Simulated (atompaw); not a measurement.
# A PAW (atompaw) potential for Hg, from input to tests

Task: generate the file, and judge it by its logarithmic derivatives, its ghosts and its cutoff.

The numbers are computed with atompaw 4.2.0.5 (PBE, scalar-relativistic, spin-unpolarised reference atom).

## Step 1: Starting point

The settings as typed:

```json
{"element": "mercury (Hg, Z = 80)", "type": "PAW", "frozen core": "[Kr] 4d10 4f14", "valence charge": "20", "reference configuration": "5s2 5p6 5d10 6s1.75 6p0 (charge +0.25)", "partial waves": "5s (bound): rc 1.50 bohr; 6s (bound): rc 1.85 bohr; 5p (bound): rc 1.45 bohr; 6p (bound, empty): rc 1.90 bohr; 5d (bound): rc 1.65 bohr; 5d channel at -0.4 Ry: rc 1.90 bohr", "local potential": "bessel scheme, radius 1.65 bohr", "core correction": "smooth core density matched at 1.40 bohr", "augmentation charge": "sinc compensation charge, radius 1.45 bohr; PAW radius 1.90 bohr; waves and projectors: custom polynom2 7 10 vanderbiltortho"}
```

The nodes and maxima of the atom's own shells, from an earlier all-electron run, set the scale for the radii.

All-electron outer shells of the reference configuration (PBE, scalar-relativistic, ld1.x):

```csv
shell,level (eV),outermost node (bohr),outermost maximum (bohr)
4d,-350.89,0.20,0.40
5s,-120.33,0.47,0.82
4f,-98.03,–,0.37
5p,-68.68,0.51,0.93
5d,-12.00,0.55,1.17
6s,-8.71,1.08,2.18
6p,-2.51,1.27,3.18
```

## Step 2: The generation run

The input, Hg.input:

```
Hg 80
GGA-PBE scalarrelativistic loggrid 2001 logderivrange -11 5 401
6 6 5 4 0 0
6 0 1.75
6 1 0
0 0 0
c
c
c
c
v
v
c
c
c
v
v
c
c
v
c
2
1.90 1.45 1.65 1.40
n
n
y
-0.4
n
custom polynom2 7 10 vanderbiltortho sinc
bessel
1.50
1.85
1.45
1.90
1.65
1.90
PWSCFOUT
UPFDX 0.0125d0 UPFXMIN -7.d0 UPFZMESH 80.d0
END
```

On the command line:

```
$ atompaw < Hg.input > Hg.log
```

What the program wrote to the file Hg (summary file):

```text
 Completed calculations for Hg (AE)

 Exchange-correlation type: GGA, Perdew-Burke-Ernzerhof

 Radial integration grid is logarithmic 
 r0 =   8.5902065E-05 h =   6.8721652E-03   n =      2001 rmax =   8.0000000E+01

 Scalar relativistic calculation

 AEatom converged in  38 iterations
   nz     =  80.00
   delta  =       8.275803211216E-16

 All Electron Orbital energies:         
  n  l      occupancy      energy
  1  0      2.0000000E+00 -6.1143782E+03
  2  0      2.0000000E+00 -1.0837728E+03
  3  0      2.0000000E+00 -2.5730203E+02
  4  0      2.0000000E+00 -5.6696807E+01
  5  0      2.0000000E+00 -8.8444915E+00
  6  0      1.7500000E+00 -6.3989282E-01
  2  1      6.0000000E+00 -9.3439994E+02
  3  1      6.0000000E+00 -2.1415536E+02
  4  1      6.0000000E+00 -4.2554591E+01
  5  1      6.0000000E+00 -5.0477314E+00
  6  1      0.0000000E+00 -1.8448230E-01
  3  2      1.0000000E+01 -1.6881573E+02
  4  2      1.0000000E+01 -2.5789735E+01
  5  2      1.0000000E+01 -8.8195212E-01
  4  3      1.4000000E+01 -7.2051395E+00

 Total energy
   Total                    :   -39245.28132665163139

 ---
 Completed calculations for Hg (SC)

 Exchange-correlation type: GGA, Perdew-Burke-Ernzerhof

 Radial integration grid is logarithmic 
 r0 =   8.5902065E-05 h =   6.8721652E-03   n =      2001 rmax =   8.0000000E+01

 Scalar relativistic calculation

 SCatom converged in   3 iterations
   nz     =  80.00
   delta  =       3.204563002456E-17

 Valence Electron Orbital energies:         
  n  l      occupancy      energy
   5  0      2.0000000E+00 -8.8444915E+00
   6  0      1.7500000E+00 -6.3989282E-01
   5  1      6.0000000E+00 -5.0477314E+00
   6  1      0.0000000E+00 -1.8448229E-01
   5  2      1.0000000E+01 -8.8195212E-01

 Total energy
   Total                    :   -39245.28132665104931
   Valence                  :    -1011.15884537079296

 PAW parameters: 
       lmax =            2
         rc =    1.9031772093148120     
        irc =         1457
   rc_shape =    1.4557138353886383     
    rc_vloc =    1.6587673242903043     
    rc_core =    1.4065410014842870     
   Vloc: truncated form - Vps(r)=A.sin(qr)/r for r<rc
   Projector type: improved polynomial pseudization + Vanderbilt ortho.
   Sinc^2 compensation charge shape zeroed at   1.4557E+00

 Number of basis functions     6
 No.   n  nodes  l      Energy         Cp coeff         Occ
  1    5    4    0   -0.8844491E+01 -0.9394936E-01  0.2000000E+01
  2    6    5    0   -0.6398928E+00  0.6739602E+01  0.1750000E+01
  3    5    3    1   -0.5047731E+01 -0.1550980E+00  0.6000000E+01
  4    6    4    1   -0.1844823E+00  0.2644592E+02  0.0000000E+00
  5    5    2    2   -0.8819521E+00  0.5222363E+02  0.1000000E+02
  6  999    3    2   -0.4000000E+00  0.9446921E+01  0.0000000E+00

 Eigenvalues of overlap operator (in the basis of projectors):
    1        1.44483992E-01
    2        6.48973781E-01
    3        1.11735855E+00
    4        1.11090144E+01
    5        1.43649195E+02
    6        5.55151019E+04

 Orbital leakage outside PAW augmentation regions
   orb  is_core?  %out_of_sphere
   1 0    T           0.00
   2 0    T           0.00
   3 0    T           0.00
   4 0    T           0.00
   5 0    F           0.42
   6 0    F          78.34
   2 1    T           0.00
   3 1    T           0.00
   4 1    T           0.00
   5 1    F           2.14
   6 1    F          95.38
   3 2    T           0.00
   4 2    T           0.00
   5 2    F          21.26
   4 3    T           0.02

 Summary of PAW energies
   Total valence energy     :  -1011.15887252640869
   Smooth energy            :    179.62121708563402
   One center               :  -1190.78008961204273
   Smooth kinetic           :     67.56094068431312
   Vloc energy              :     57.98178365384785
   Smooth exch-corr         :    -22.78707698988543
   One-center xc            :   -717.72587267559652
```

Run time: 29 s. Hardware: 1 thread of Intel Xeon Platinum 8259CL at 2.50GHz, shared host.

All-electron and pseudo partial waves u(r) = r·R(r), from the program's wave files:

```
r (bohr)    5d AE   5d PS    6p AE    6p PS
   0.073   0.2469  0.0006  -0.0038  -0.0015
   0.146   0.2034  0.0045  -0.0826  -0.0060
   0.219  -0.1454  0.0146   0.0231  -0.0129
   0.292  -0.3932  0.0333   0.1140  -0.0218
   0.365  -0.4312  0.0621   0.1190  -0.0319
   0.438  -0.3107  0.1015   0.0611  -0.0423
   0.512  -0.1070  0.1522  -0.0214  -0.0522
   0.585   0.1153  0.2119  -0.0985  -0.0602
   0.658   0.3242  0.2799  -0.1571  -0.0658
   0.731   0.5029  0.3540  -0.1928  -0.0681
   0.804   0.6456  0.4315  -0.2063  -0.0664
   0.877   0.7525  0.5090  -0.2008  -0.0604
   0.950   0.8271  0.5827  -0.1803  -0.0497
   1.023   0.8740  0.6489  -0.1488  -0.0343
   1.096   0.8982  0.7047  -0.1098  -0.0144
   1.169   0.9046  0.7484  -0.0662   0.0097
   1.242   0.8972  0.7798  -0.0203   0.0374
   1.315   0.8795  0.7995   0.0263   0.0681
   1.388   0.8544  0.8078   0.0722   0.1009
   1.462   0.8237  0.8034   0.1173   0.1355
   1.535   0.7901  0.7850   0.1596   0.1702
   1.608   0.7544  0.7541   0.1996   0.2050
   1.681   0.7177  0.7177   0.2369   0.2391
   1.754   0.6808  0.6808   0.2715   0.2720
   1.827   0.6443  0.6443   0.3033   0.3034
   1.900   0.6086  0.6086   0.3325   0.3325
```

## Step 3: Scattering by logarithmic derivatives

Taken from the files of the generation run. The phase is arctan(r·u′/u) with u = r·R, unwrapped, with energies in Ry. A pole is an energy at which the radial function vanishes at the test radius. The pseudo phase is shifted by a multiple of π to meet the all-electron one at the reference energy. Levels narrower than the energy grid can be missing from the poles. The last column is the largest difference on the grid between −1 and +1 Ry.

| channel | radius (bohr) | reference (Ry) | poles AE | poles PS | window around the reference with phases within 0.05 rad (Ry) | largest difference near zero (rad) |
| --- | --- | --- | --- | --- | --- | --- |
| s | 1.90 | -0.64 | -8.72 | -8.72 | the whole range | 0.007 |
| p | 1.90 | -0.18 | -4.68 | -4.68 | the whole range | 0.001 |
| d | 1.90 | -0.88 | 0.45 | 0.45 | below 4.4 | 0.000 |

Phases (rad) along the scan:

```
E (Ry)    s AE    s PS    p AE    p PS
-11.00   1.378   1.377   1.393   1.394
-10.52   1.366   1.366   1.387   1.388
-10.04   1.348   1.347   1.381   1.382
 -9.56   1.309   1.308   1.373   1.374
 -9.08   1.015   1.014   1.365   1.366
 -8.60  -1.639  -1.639   1.355   1.356
 -8.12  -1.720  -1.720   1.342   1.343
 -7.64  -1.748  -1.748   1.326   1.327
 -7.16  -1.766  -1.766   1.304   1.305
 -6.68  -1.781  -1.782   1.269   1.270
 -6.20  -1.796  -1.796   1.202   1.204
 -5.72  -1.811  -1.812   0.998   1.000
 -5.24  -1.828  -1.829  -0.770  -0.769
 -4.76  -1.847  -1.847  -1.540  -1.540
 -4.28  -1.869  -1.870  -1.665  -1.664
 -3.80  -1.895  -1.896  -1.720  -1.720
 -3.32  -1.928  -1.929  -1.757  -1.757
 -2.84  -1.970  -1.971  -1.788  -1.787
 -2.36  -2.025  -2.026  -1.816  -1.816
 -1.88  -2.102  -2.103  -1.846  -1.846
 -1.40  -2.215  -2.216  -1.880  -1.880
 -0.92  -2.394  -2.394  -1.920  -1.920
 -0.44  -2.690  -2.690  -1.971  -1.971
  0.04  -3.147  -3.148  -2.037  -2.037
  0.52  -3.649  -3.653  -2.130  -2.129
  1.00  -4.011  -4.017  -2.268  -2.267
  1.48  -4.230  -4.238  -2.488  -2.483
  1.96  -4.367  -4.375  -2.842  -2.829
  2.44  -4.457  -4.466  -3.326  -3.303
  2.92  -4.521  -4.530  -3.773  -3.747
  3.40  -4.569  -4.579  -4.070  -4.048
  3.88  -4.606  -4.618  -4.253  -4.234
  4.36  -4.636  -4.649  -4.370  -4.354
  4.84  -4.662  -4.676  -4.450  -4.436
```

## Step 4: Plane-wave convergence, by spherical Bessel functions

This step uses the generator's waves and projectors in a separate script. Basis: spherical Bessel functions vanishing at 20 bohr, q² up to the cutoff; potential fixed at the reference.

All-electron valence levels (Ry): 5s -8.8445, 6s -0.6399, 5p -5.0477, 6p -0.1845, 5d -0.8820. The lowest levels of each channel (Ry) by cutoff; the last column sums, over occupied levels, occupation times the distance from the level at 400 Ry. A positive value at high cutoff is not a bound level.

```
cutoff (Ry)     s #1     s #2     p #1     p #2     d #1    f #1  Σ f·Δε (mRy)
          8  -7.9498  -0.5665  -2.5256  -0.1219   0.0210  0.0772       26079.7
         18  -8.8364  -0.6396  -4.9816  -0.1840  -0.8338  0.0772         894.6
         35  -8.8442  -0.6399  -5.0446  -0.1845  -0.8799  0.0772          39.7
         55  -8.8443  -0.6399  -5.0457  -0.1845  -0.8806  0.0772          25.9
         90  -8.8444  -0.6399  -5.0464  -0.1845  -0.8810  0.0772          17.6
        140  -8.8444  -0.6399  -5.0468  -0.1845  -0.8815  0.0772          10.1
        160  -8.8444  -0.6399  -5.0472  -0.1845  -0.8815  0.0772           6.9
        230  -8.8445  -0.6399  -5.0475  -0.1845  -0.8818  0.0772           2.6
        300  -8.8445  -0.6399  -5.0476  -0.1845  -0.8819  0.0772           0.9
        400  -8.8445  -0.6399  -5.0477  -0.1845  -0.8819  0.0772           0.0
```

The sum stays within 10 mRy from 160 Ry and within 1 mRy from 300 Ry. The sum leaves out empty levels, which can need more. Ghost test: no level below the all-electron spectrum of its channel (s, p, d, f tested).

## Step 5: What came out

| quantity | value |
| --- | --- |
| cutoffs for 10 and 1 mRy, occupied levels | 160 Ry and 300 Ry |
| bound ghosts | none found |
| largest phase difference near zero energy, channels read | 0.007 rad |
| lowest eigenvalue of the overlap (Bessel basis) | 0.443 (d) |
| share of valence orbitals outside the PAW sphere | 5s 0 %, 6s 78 %, 5p 2 %, 6p 95 %, 5d 21 % |
| UPF file | written |

In words: The potential is very hard: the looser tolerance needs 160 Ry. The slowest occupied level is 5p: taken alone it needs 140 Ry to come within 1 mRy, against 90 Ry for 5d. No bound ghost shows below the valence levels. Near zero energy the phases of the channels with partial waves agree within 0.007 rad. Note that the frozen 4f shell (-98 eV) lies hardly deeper, if at all, than the valence 5s shell (-120 eV). These are tests on the free atom; a crystal test is still owed.
